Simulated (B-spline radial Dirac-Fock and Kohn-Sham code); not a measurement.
**An X-ray data sheet for Np, step by step**

Wanted for the free neptunium atom: its X-ray form factor and Compton profile, the binding energy of each subshell and how cheaper methods do for the levels.

The numbers are computed with B-spline radial Dirac-Fock and Kohn-Sham code (version 3): a free atom or ion on a radial basis; each step names its model.

## (1) The system

The Np atom, configuration [Rn] 5f3 6d1 7s2 7p1 (not the ground configuration).

* nuclear charge: 93
* electrons: 93
* mass number: 237
* nuclear rms radius: 5.7436 fm

Outer shells as boxes (Hund's rule, for the drawing alone; heavy ions are jj-coupled, and the calculation averages over the configuration):

```
[Rn] core
5f [↑ ][↑ ][↑ ][  ][  ][  ][  ]
6d [↑ ][  ][  ][  ][  ]
7s [↑↓]
7p [↑ ][  ][  ]
```

## (2) Form factor and Compton profile

Model: Dirac-Fock average of configuration, finite nucleus; form factor of the spherical density, Waller-Hartree incoherent function, impulse-approximation Compton profiles.

Recorded inputs:

```ini
task = scatter
Z = 93
charge = 0
configuration = 1s2 2s2 2p6 3s2 3p6 3d10 4s2 4p6 4d10 4f14 5s2 5p6 5d10 5f3 6s2 6p6 6d1 7s2 7p1
mass_number = 237
rms_radius = 5.7436  # fm
s = [0.0, 0.07, 0.09, 0.1, 0.13, 0.15, 0.19, 0.23, 0.28, 0.34, 0.42, 0.51, 0.62, 0.75, 0.92, 1.12, 1.37, 1.66, 2.03, 2.48, 3.02, 3.68, 4.49]  # 1/A
pz = [0, 0.1, 0.14, 0.19, 0.26, 0.36, 0.5, 0.69, 0.96, 1.3, 1.8, 2.5, 3.5, 4.8, 6.6, 9.1, 13.0, 17.0, 24.0, 33.0, 46.0]  # a.u.
photon_energy = [2000, 17479.3, 20000, 30000, 50000, 200000, 500000, 1000000]  # eV
```

## (3) Core and valence levels

Model: Dirac-Fock average of configuration, Delta-SCF, finite nucleus, first-order Breit with its frequency dependence, self-energy and vacuum polarisation.

Settings, as recorded:

```ini
task = binding
```

## (4) Dirac PBE, for comparison

Model: Dirac-Kohn-Sham PBE, finite nucleus, spherical and without spin polarisation.

Settings, as recorded:

```ini
task = binding-ladder
method = pbe,pbe
relativity = dirac
```

(Steps that only read results are left out.)

What does the calculation give? Wanted: rms radius of the electron cloud; form factor halves at; Compton profile at zero; deepest level listed, K; least bound, Q2,3; Kα1; Dirac PBE, K: eigenvalue / ΔSCF.

**Answer**, as computed:

| quantity | value |
| --- | --- |
| rms radius of the electron cloud | 1.16 bohr |
| form factor halves at | 0.70 1/Å |
| Compton profile at zero | 14.63 1/a.u. |
| deepest level listed, K (1s) | 118677.8 eV |
| least bound, Q2,3 (7p) | 3.75 eV |
| Kα1 | 101053.9 eV |
| Dirac PBE, K: eigenvalue / ΔSCF | 118742.1 / 119528.3 eV |

**Reading.** The form factor starts at the 93 electrons and halves by s = 0.70 1/Å. Incoherent scattering outweighs coherent from 200 keV on, among the energies asked. The K (1s) level lies 107 eV under Koopmans' value by relaxation alone; Breit gives -498.36 and QED -266.09 eV. Dirac PBE misses the K level by +0.1 % with its eigenvalue and by +0.7 % with ΔSCF. Breit and QED terms, which only the reference holds, shift this level by tenths of a per cent, so the eigenvalue's nearness can be cancellation. The Hartree-Fock and Dirac-Fock values hold no electron correlation.
